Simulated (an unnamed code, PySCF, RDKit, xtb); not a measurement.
# CH9NOSi2: which of the isomers drawn lies lowest?, part 3 of 3

Which of a sample of isomers of CH9NOSi2 is the most stable in the gas at 298.15 K, and what are its properties? The sample is small against all isomers, and the most stable one of this formula need not be in it.

xtb, the unnamed code and PySCF; isolated molecules.

**10. c479c at MP2/def2-TZVPP**

The input, input.yaml:

```yaml
crystal:
  periodic: [false, false, false]
  atoms:
    - {symbol: C, position_ang: [-1.147547, -1.470077, -0.881849]}
    - {symbol: "N", position_ang: [0.040377, 1.286377, -0.965840]}
    - {symbol: O, position_ang: [-0.754615, -0.105386, -3.300525]}
    - {symbol: Si, position_ang: [-0.061762, -0.252785, -1.784278]}
    - {symbol: Si, position_ang: [-1.251285, 2.349365, -0.473609]}
    - {symbol: H, position_ang: [-1.206568, -2.423830, -1.429691]}
    - {symbol: H, position_ang: [-2.171078, -1.075211, -0.781462]}
    - {symbol: H, position_ang: [-0.754082, -1.670005, 0.127261]}
    - {symbol: H, position_ang: [1.352924, -0.723273, -1.878223]}
    - {symbol: H, position_ang: [-0.367134, 0.559004, -3.882334]}
    - {symbol: H, position_ang: [0.986489, 1.629372, -0.814254]}
    - {symbol: H, position_ang: [-1.097857, 2.769249, 0.952389]}
    - {symbol: H, position_ang: [-1.323337, 3.598147, -1.293976]}
    - {symbol: H, position_ang: [-2.529299, 1.602485, -0.634390]}
basis:
  gaussian:
    orbitals: def2-TZVPP
total_charge: 0
correlation:
  method: mp2
  frozen_orbitals: {Si: 5, C: 1, H: 0, "N": 1, O: 1}
```

The run is started by

```console
$ dft run input.yaml --threads 2 --pin off --max-ram 5220MiB --events-out events.jsonl --progress --plain --runs-dir runs
```

What it wrote, shortened:

```text
Warning: RAYON_NUM_THREADS=2 ignored (pool sized by the plan → 2); use --threads N
Functional definition: HF
  name "HF"
[...]
1747 factors; integrals over basis functions are off by at most 1.2e-3 eV
[...]
mean field -20422.32436552 eV, -750.5065776844 hartree, gradient 8.4e-6 eV, S^2 0.000000; 0 other end points of the search recorded, 0 dependent functions left out
13 core orbitals not correlated: weight in the atoms' cores, before any rotation towards them, 1.000 or more for the frozen orbitals, at most 0.000 for the correlated occupied ones
reference -20422.32436552 eV, -750.5065776844 hartree; 16, 16 occupied and 274, 274 virtual orbitals, 1747 factors
second order -24.04811686 eV of doubles, -0.00000000 eV of singles
Total energy: -20446.37248238 eV, -751.3903296786 hartree
```

It took 5.4 s on 2 threads of Intel Xeon 6975P-C (Granite Rapids), shared host; peak memory 0.87 GiB.

**11. c559d at CCSD(T)/def2-SVP**

The input, input.yaml:

```yaml
crystal:
  periodic: [false, false, false]
  atoms:
    - {symbol: C, position_ang: [1.855027, -2.694967, -0.985084]}
    - {symbol: "N", position_ang: [0.145043, -0.353854, -1.678013]}
    - {symbol: O, position_ang: [-1.388976, -2.003630, 0.007359]}
    - {symbol: Si, position_ang: [1.807879, -0.888936, -1.502299]}
    - {symbol: Si, position_ang: [-1.141463, -0.433416, -0.513090]}
    - {symbol: H, position_ang: [1.248748, -2.838404, -0.076285]}
    - {symbol: H, position_ang: [2.884065, -3.028944, -0.775787]}
    - {symbol: H, position_ang: [1.435191, -3.337312, -1.776348]}
    - {symbol: H, position_ang: [2.539069, -0.078661, -0.478907]}
    - {symbol: H, position_ang: [2.470207, -0.680901, -2.824437]}
    - {symbol: H, position_ang: [-0.075257, 0.131647, -2.543922]}
    - {symbol: H, position_ang: [-2.338714, 0.153016, -1.184834]}
    - {symbol: H, position_ang: [-0.840950, 0.288105, 0.749642]}
    - {symbol: H, position_ang: [-1.503108, -2.663255, -0.687936]}
basis:
  gaussian: {orbitals: def2-SVP}
correlation: {method: ccsd_t, frozen_orbitals: {Si: 5, C: 1, H: 0, "N": 1, O: 1}}
```

The run is started by

```console
$ dft run input.yaml --threads 2 --pin off --max-ram 5220MiB --events-out events.jsonl --progress --plain --runs-dir runs
```

What it wrote, shortened:

```text
Warning: RAYON_NUM_THREADS=2 ignored (pool sized by the plan → 2); use --threads N
[... 2 set-up lines as earlier in the session ...]
[...]
1216 factors; integrals over basis functions are off by at most 1.1e-3 eV
[...]
mean field -20410.71256026 eV, -750.0798517115 hartree, gradient 1.6e-6 eV, S^2 0.000000; 0 other end points of the search recorded, 0 dependent functions left out
13 core orbitals not correlated: weight in the atoms' cores, before any rotation towards them, 1.000 or more for the frozen orbitals, at most 0.000 for the correlated occupied ones
reference -20410.71256026 eV, -750.0798517115 hartree; 16, 16 occupied and 94, 94 virtual orbitals, 1216 factors
second order -19.09005422 eV of doubles, -0.00000000 eV of singles
cycle   1  -20.11635771 eV  change    -1.0e0 eV  update   9.9e-2
[...]
cycle   9  -20.77088499 eV  change   -5.2e-6 eV  update   1.5e-5
perturbative correction -0.51488028 eV, -0.0189215012 hartree
Total energy: -20431.99832552 eV, -750.8620891569 hartree
```

It took 6 s on 2 threads of Intel Xeon 6975P-C (Granite Rapids), shared host; peak memory 0.75 GiB.

**12. Free energies and the winner**

Energies in kcal/mol from c479c; G adds the thermal terms to the CCSD(T)/def2-SVP + MP2/def2-TZVPP - MP2/def2-SVP energy. The columns left of the relaxed level are at the tight-binding geometries.

| label | SMILES | spin | GFN2-xTB | HF/STO-3G | r2SCAN-D4/def2-SVP | B3LYP-D3(BJ)/def2-SVP | HF/def2-SVP | MP2/def2-SVP | CCSD(T)/def2-SVP + MP2/def2-TZVPP - MP2/def2-SVP | G | share at equilibrium | T1 |
| --- | --- | --- | --- | --- | --- | --- | --- | --- | --- | --- | --- | --- |
| c479c | C[Si@@H](O)N[SiH3] | singlet | 0.0 | 0.0 | 0.0 | 0.0 | 0.0 | 0.0 | 0.0 | 0.0 | 99.2 % | 0.011 |
| c559d | C[SiH2]N[SiH2]O | singlet | -1.7 | 2.1 | 1.1 | 1.2 | 1.7 | 1.4 | 1.6 | 2.9 | 0.8 % | 0.011 |
| c630a | CN([SiH3])[SiH2]O | singlet | -3.5 | 16.0 | 19.9 | 18.4 | 19.0 | 18.4 | 20.7 | 21.1 | < 0.1 % | 0.011 |

Lowest found: c479c, `C[Si@@H](O)N[SiH3]`, a singlet. Bond lengths: C1–Si4 1.864 Å, N2–Si4 1.746 Å, O3–Si4 1.674 Å, N2–Si5 1.744 Å, C1–H6 1.101 Å, C1–H7 1.102 Å, C1–H8 1.101 Å, Si4–H9 1.494 Å, O3–H10 0.964 Å, N2–H11 1.018 Å, Si5–H12 1.494 Å, Si5–H13 1.496 Å, Si5–H14 1.489 Å. Some angles: C1–Si4–N2 112.5°, C1–Si4–O3 104.8°, N2–Si4–O3 111.8°, Si4–N2–Si5 128.8°, C1–Si4–H9 112.1°, N2–Si4–H9 104.6°, O3–Si4–H9 111.3°, Si4–C1–H6 110.8°, Si4–C1–H7 110.6°, Si4–C1–H8 110.7°.

```xyz
14

C    -1.1475   -1.4701   -0.8818
N     0.0404    1.2864   -0.9658
O    -0.7546   -0.1054   -3.3005
Si   -0.0618   -0.2528   -1.7843
Si   -1.2513    2.3494   -0.4736
H    -1.2066   -2.4238   -1.4297
H    -2.1711   -1.0752   -0.7815
H    -0.7541   -1.6700    0.1273
H     1.3529   -0.7233   -1.8782
H    -0.3671    0.5590   -3.8823
H     0.9865    1.6294   -0.8143
H    -1.0979    2.7692    0.9524
H    -1.3233    3.5981   -1.2940
H    -2.5293    1.6025   -0.6344
```

**13. Density, orbitals and dipole (PBE0/def2-SVPD)**

The input, input.yaml:

```yaml
crystal:
  periodic: [false, false, false]
  atoms:
    - {symbol: C, position_ang: [-1.147547, -1.470077, -0.881849]}
    - {symbol: "N", position_ang: [0.040377, 1.286377, -0.965840]}
    - {symbol: O, position_ang: [-0.754615, -0.105386, -3.300525]}
    - {symbol: Si, position_ang: [-0.061762, -0.252785, -1.784278]}
    - {symbol: Si, position_ang: [-1.251285, 2.349365, -0.473609]}
    - {symbol: H, position_ang: [-1.206568, -2.423830, -1.429691]}
    - {symbol: H, position_ang: [-2.171078, -1.075211, -0.781462]}
    - {symbol: H, position_ang: [-0.754082, -1.670005, 0.127261]}
    - {symbol: H, position_ang: [1.352924, -0.723273, -1.878223]}
    - {symbol: H, position_ang: [-0.367134, 0.559004, -3.882334]}
    - {symbol: H, position_ang: [0.986489, 1.629372, -0.814254]}
    - {symbol: H, position_ang: [-1.097857, 2.769249, 0.952389]}
    - {symbol: H, position_ang: [-1.323337, 3.598147, -1.293976]}
    - {symbol: H, position_ang: [-2.529299, 1.602485, -0.634390]}
basis:
  gaussian:
    orbitals: def2-SVPD
output:
  forces: true
  orbitals: {seedname: orbitals}
hamiltonian:
  xc: {name: PBE0}
```

The run is started by

```console
$ dft run input.yaml --threads 2 --pin off --max-ram 5220MiB --events-out events.jsonl --progress --plain --runs-dir runs
```

What it wrote, shortened:

```text
Warning: RAYON_NUM_THREADS=2 ignored (pool sized by the plan → 2); use --threads N
Functional definition: PBE0
  name "PBE0"
[...]
1595 factors; their error is unknown
[...]
mean field -20458.81346629 eV, -751.8475274042 hartree, gradient 1.5e-5 eV, S^2 0.000000; 0 other end points of the search recorded, 0 dependent functions left out
[...]
reference -20458.81350898 eV, -751.8475289732 hartree; 29, 29 occupied and 154, 154 virtual orbitals, 1595 factors
[...]
Atom 9 at    -0.367134     0.559004    -3.882334 Å, force    -0.131822    -0.188578     0.102441 eV/Å
Atom 10 at     0.986489     1.629372    -0.814254 Å, force    -0.138084    -0.061926    -0.024896 eV/Å
Atom 11 at    -1.097857     2.769249     0.952389 Å, force     0.022967    -0.008267     0.017999 eV/Å
Atom 12 at    -1.323337     3.598147    -1.293976 Å, force     0.023030     0.003588    -0.024484 eV/Å
Atom 13 at    -2.529299     1.602485    -0.634390 Å, force    -0.030561    -0.027744    -0.005691 eV/Å
Dipole moment:     0.265111     0.142286     0.053205 e Å
```

It took 3.9 s on 2 threads of Intel Xeon 6975P-C (Granite Rapids), shared host; peak memory 0.54 GiB.

**14. Electronic excitations (TD-PBE0/def2-SVPD)**

An in-house driver calls PySCF's response routines at TD-PBE0/def2-SVPD; it has no typed input.

What it wrote:

```text
coarse grid: 12064 points
cycle   1  E = -751.6291698807  dE =  1.591e-01  |g| = 7.785e-01  |ddm| = 4.634e+00
cycle   2  E = -751.4607991472  dE =  1.684e-01  |g| = 1.194e+00  |ddm| = 1.803e+00
cycle   3  E = -751.7505351990  dE = -2.897e-01  |g| = 1.022e-01  |ddm| = 1.087e+00
cycle   4  E = -751.7523776036  dE = -1.842e-03  |g| = 4.577e-02  |ddm| = 1.488e-01
cycle   5  E = -751.7528366576  dE = -4.591e-04  |g| = 1.099e-02  |ddm| = 5.143e-02
cycle   6  E = -751.7528640439  dE = -2.739e-05  |g| = 3.382e-03  |ddm| = 1.462e-02
cycle   7  E = -751.7528667417  dE = -2.698e-06  |g| = 3.925e-04  |ddm| = 3.975e-03
final grid: 105608 points
cycle   8  E = -751.8476278734  dE = -1.359e-05  |g| = 7.847e-03  |ddm| = 5.626e-02
cycle   9  E = -751.8476108925  dE =  1.698e-05  |g| = 1.193e-02  |ddm| = 1.778e-02
cycle  10  E = -751.8476414943  dE = -3.060e-05  |g| = 1.007e-03  |ddm| = 1.083e-02
cycle  11  E = -751.8476417346  dE = -2.403e-07  |g| = 6.793e-05  |ddm| = 1.015e-03
cycle  12  E = -751.8476417359  dE = -1.286e-09  |g| = 2.005e-05  |ddm| = 1.732e-04
cycle  13  E = -751.8476417360  dE = -1.132e-10  |g| = 8.759e-06  |ddm| = 4.719e-05
converged SCF energy = -751.8476417360

Static polarisability (au): isotropic 77.417, principal 70.487 75.215 86.550

Singlet excitations
state   eV       nm        f      main configurations
  1   6.2935    197.0   0.01419   H->L 0.94
  2   7.0573    175.7   0.02115   H->L+1 0.91
  3   7.3068    169.7   0.02600   H->L+2 0.92
  4   7.5562    164.1   0.01174   H-1->L 0.64, H->L+4 0.20
  5   7.5824    163.5   0.01074   H->L+4 0.49, H-1->L 0.20, H->L+3 0.20
  6   7.6674    161.7   0.02771   H->L+3 0.45, H->L+6 0.29, H->L+4 0.16
  7   7.8463    158.0   0.02969   H->L+5 0.90
  8   7.9982    155.0   0.03550   H->L+6 0.64, H->L+3 0.25

Triplet excitations (Tamm-Dancoff, eV): 5.9837 6.7602 7.0947
```

The roots found:

| excited state | energy (eV) | strength |
| --- | --- | --- |
| 1 | 6.293 | 0.0142 |
| 2 | 7.057 | 0.0211 |
| 3 | 7.307 | 0.0260 |
| 4 | 7.556 | 0.0117 |
| 5 | 7.582 | 0.0107 |
| 6 | 7.667 | 0.0277 |
| 7 | 7.846 | 0.0297 |
| 8 | 7.998 | 0.0355 |

**15. NMR shieldings (GIAO PBE0/pcSseg-1)**

An in-house driver calls PySCF's response routines at GIAO PBE0/pcSseg-1; it has no typed input.

What it wrote:

```text
coarse grid: 12064 points
cycle   1  E = -751.9374861146  dE =  1.916e-01  |g| = 8.228e-01  |ddm| = 3.242e+00
cycle   2  E = -751.7896889063  dE =  1.478e-01  |g| = 1.200e+00  |ddm| = 1.633e+00
cycle   3  E = -752.0649369730  dE = -2.752e-01  |g| = 9.860e-02  |ddm| = 1.138e+00
cycle   4  E = -752.0665399722  dE = -1.603e-03  |g| = 4.310e-02  |ddm| = 1.000e-01
cycle   5  E = -752.0669303068  dE = -3.903e-04  |g| = 1.000e-02  |ddm| = 3.646e-02
cycle   6  E = -752.0669488473  dE = -1.854e-05  |g| = 3.909e-03  |ddm| = 1.047e-02
cycle   7  E = -752.0669522596  dE = -3.412e-06  |g| = 3.431e-04  |ddm| = 2.990e-03
final grid: 105608 points
cycle   8  E = -752.1015241834  dE = -1.377e-05  |g| = 8.251e-03  |ddm| = 1.471e-02
cycle   9  E = -752.1015077374  dE =  1.645e-05  |g| = 1.227e-02  |ddm| = 1.438e-02
cycle  10  E = -752.1015380634  dE = -3.033e-05  |g| = 9.924e-04  |ddm| = 8.916e-03
cycle  11  E = -752.1015382730  dE = -2.096e-07  |g| = 1.572e-04  |ddm| = 8.228e-04
cycle  12  E = -752.1015382786  dE = -5.605e-09  |g| = 2.424e-05  |ddm| = 1.343e-04
cycle  13  E = -752.1015382787  dE = -9.254e-11  |g| = 7.249e-06  |ddm| = 2.864e-05
converged SCF energy = -752.1015382787

GIAO shielding tensors (ppm)
atom      isotropic    diamagn.    paramagn.     s11        s22        s33       span
  0 C      186.005     256.641     -70.635    175.468    189.712    192.837     17.369
  1 N      237.385     326.985     -89.600    207.231    235.654    269.271     62.040
  2 O      267.311     385.525    -118.214    235.298    277.873    288.763     53.466
  3 Si     362.069     879.655    -517.585    323.865    361.029    401.314     77.449
  4 Si     410.855     879.208    -468.353    364.261    398.108    470.197    105.937
  5 H       30.917      28.860       2.057     26.410     28.119     38.222     11.812
  6 H       30.568      31.694      -1.126     26.275     29.268     36.159      9.884
  7 H       31.416      33.831      -2.415     27.179     28.847     38.221     11.041
  8 H       26.403      30.549      -4.147     23.163     24.135     31.910      8.747
  9 H       29.936      29.097       0.839     22.539     24.921     42.347     19.808
 10 H       30.968      33.877      -2.909     22.954     28.019     41.931     18.977
 11 H       26.703      29.152      -2.449     23.108     24.772     32.228      9.120
 12 H       26.656      27.455      -0.799     22.861     24.769     32.339      9.478
 13 H       26.584      29.567      -2.983     23.013     26.500     30.238      7.225
```

Isotropic shieldings, averaged over atoms that the bond graph makes equivalent (absolute, not shifts):

| atoms | shielding (ppm) |
| --- | --- |
| C1 | 186.0 |
| N2 | 237.4 |
| O3 | 267.3 |
| Si4 | 362.1 |
| Si5 | 410.9 |
| H6, H7, H8 | 30.97 |
| H9 | 26.40 |
| H10 | 29.94 |
| H11 | 30.97 |
| H12, H13, H14 | 26.65 |

**16. The cation at the same geometry (PBE0/def2-SVPD)**

Changes to input.yaml since step 13:

```diff
@@ -4,3 +4,3 @@
     - {symbol: C, position_ang: [-1.147547, -1.470077, -0.881849]}
-    - {symbol: "N", position_ang: [0.040377, 1.286377, -0.965840]}
+    - {symbol: N, position_ang: [0.040377, 1.286377, -0.965840]}
     - {symbol: O, position_ang: [-0.754615, -0.105386, -3.300525]}
@@ -20,5 +20,6 @@
     orbitals: def2-SVPD
-output:
-  forces: true
-  orbitals: {seedname: orbitals}
+total_charge: 1
+magnetization:
+  spin_polarized: true
+  initial_magnetization: 1
 hamiltonian:
```

The run is started by

```console
$ dft run input.yaml --threads 2 --pin off --max-ram 5220MiB --events-out events.jsonl --progress --plain --runs-dir runs
```

What it wrote, shortened:

```text
Warning: RAYON_NUM_THREADS=2 ignored (pool sized by the plan → 2); use --threads N
[... 2 set-up lines as earlier in the session ...]
[...]
1595 factors; their error is unknown
[...]
mean field -20449.38218685 eV, -751.5009342778 hartree, gradient 5.3e-5 eV, S^2 0.758377; 2 other end points of the search recorded, 0 dependent functions left out
reference -20449.38222842 eV, -751.5009358053 hartree; 29, 28 occupied and 154, 155 virtual orbitals, 1595 factors
Total energy: -20449.38222842 eV, -751.5009358053 hartree
```

Run time: 6.9 s. Hardware: 2 threads of Intel Xeon 6975P-C (Granite Rapids), shared host; peak memory 0.67 GiB.

Difference from the parent: 9.43 eV.

**17. The anion at the same geometry (PBE0/def2-SVPD)**

Changes to input.yaml since step 16:

```diff
@@ -18,9 +18,6 @@
 basis:
-  gaussian:
-    orbitals: def2-SVPD
-total_charge: 1
-magnetization:
-  spin_polarized: true
-  initial_magnetization: 1
-hamiltonian:
-  xc: {name: PBE0}
+  gaussian: {orbitals: def2-SVPD}
+total_charge: -1
+magnetization: {spin_polarized: true, initial_magnetization: 1}
+hamiltonian: {xc: pbe0}
+scf: {lower_state_search: "off"}
```

The run is started by

```console
$ dft run input.yaml --threads 2 --pin off --max-ram 5220MiB --events-out events.jsonl --progress --plain --runs-dir runs
```

What it wrote, shortened:

```text
Warning: RAYON_NUM_THREADS=2 ignored (pool sized by the plan → 2); use --threads N
[... 2 set-up lines as earlier in the session ...]
[...]
1595 factors; their error is unknown
[...]
mean field -20457.57746099 eV, -751.8021050475 hartree, gradient 2.2e-6 eV, S^2 0.750655; 0 other end points of the search recorded, 0 dependent functions left out
reference -20457.57751251 eV, -751.8021069407 hartree; 30, 29 occupied and 153, 154 virtual orbitals, 1595 factors
Total energy: -20457.57751251 eV, -751.8021069407 hartree
Checks for a lower state left out: stability, starts, cluster_reference, orbital_swaps, neighbouring_geometries, increment
```

It took 4.5 s on 2 threads of Intel Xeon 6975P-C (Granite Rapids), shared host; peak memory 0.59 GiB.

Parent less the species with the added electron: -1.24 eV. The extra electron isn't bound at this geometry, so the number measures the basis, not the molecule.

**18. The triplet at the same geometry (PBE0/def2-SVPD)**

Changes to input.yaml since step 17:

```diff
@@ -1 +1,4 @@
+basis:
+  gaussian:
+    orbitals: def2-SVPD
 crystal:
@@ -4,3 +7,3 @@
     - {symbol: C, position_ang: [-1.147547, -1.470077, -0.881849]}
-    - {symbol: N, position_ang: [0.040377, 1.286377, -0.965840]}
+    - {symbol: "N", position_ang: [0.040377, 1.286377, -0.965840]}
     - {symbol: O, position_ang: [-0.754615, -0.105386, -3.300525]}
@@ -17,7 +20,6 @@
     - {symbol: H, position_ang: [-2.529299, 1.602485, -0.634390]}
-basis:
-  gaussian: {orbitals: def2-SVPD}
-total_charge: -1
-magnetization: {spin_polarized: true, initial_magnetization: 1}
-hamiltonian: {xc: pbe0}
-scf: {lower_state_search: "off"}
+hamiltonian:
+  xc: {name: PBE0}
+magnetization:
+  spin_polarized: true
+  initial_magnetization: 2
```

The run is started by

```console
$ dft run input.yaml --threads 2 --pin off --max-ram 5220MiB --events-out events.jsonl --progress --plain --runs-dir runs
```

What it wrote, shortened:

```text
Warning: RAYON_NUM_THREADS=2 ignored (pool sized by the plan → 2); use --threads N
[... 2 set-up lines as earlier in the session ...]
[...]
1595 factors; their error is unknown
[...]
mean field -20452.88363708 eV, -751.6296102002 hartree, gradient 4.7e-5 eV, S^2 2.006704; 2 other end points of the search recorded, 0 dependent functions left out
reference -20452.88369460 eV, -751.6296123141 hartree; 30, 28 occupied and 153, 155 virtual orbitals, 1595 factors
Total energy: -20452.88369460 eV, -751.6296123141 hartree
```

Wall time 7.2 s (2 threads of Intel Xeon 6975P-C (Granite Rapids), shared host); peak memory 0.67 GiB.

It lies 5.93 eV above the singlet.

**19. What came out**

What follows sums up all 3 parts.

```
                                           quantity                                                                    value
                             lowest structure found                                              C[Si@@H](O)N[SiH3], singlet
                                      next finalist                       C[SiH2]N[SiH2]O, singlet, 2.9 kcal/mol higher in G
          share at equilibrium, among the finalists                                                                   99.2 %
                                             funnel  14 starts, 12 minima at GFN2-xTB, 8 screening runs, 3 relaxed, 3 ranked
                     dipole moment (PBE0/def2-SVPD)                                                                   1.47 D
                       HOMO energy (PBE0/def2-SVPD)                                                                 -7.55 eV
                       LUMO energy (PBE0/def2-SVPD)                                                                  0.07 eV
                     HOMO–LUMO gap (PBE0/def2-SVPD)                                                                  7.62 eV
              lowest excitation (TD-PBE0/def2-SVPD)                                                      6.29 eV (f = 0.014)
       strongest of the states computed, same level                                                      8.00 eV (f = 0.035)
lowest triplet excitation, same level, Tamm-Dancoff                                                                  5.98 eV
                         vertical ionisation energy                                                                  9.43 eV
                         vertical electron affinity                       -1.24 eV (unbound: the value depends on the basis)
                      vertical triplet less singlet                                                                 +5.93 eV
```

In words: The search ends on `C[Si@@H](O)N[SiH3]`. The margin, 2.9 kcal/mol, is modest. HF/STO-3G, r2SCAN-D4/def2-SVP, B3LYP-D3(BJ)/def2-SVP, HF/def2-SVP and MP2/def2-SVP already put its bonding pattern lowest among the structures in one piece; GFN2-xTB favours the singlet CN([SiH3])[SiH2]O. 3 minima inside the window were never screened. Lowest found is not proven lowest: the search is finite, and each finalist counts with one conformer. Only 4 drawn patterns were tried, so whole families of isomers are missing, and the result ranks this sample alone.
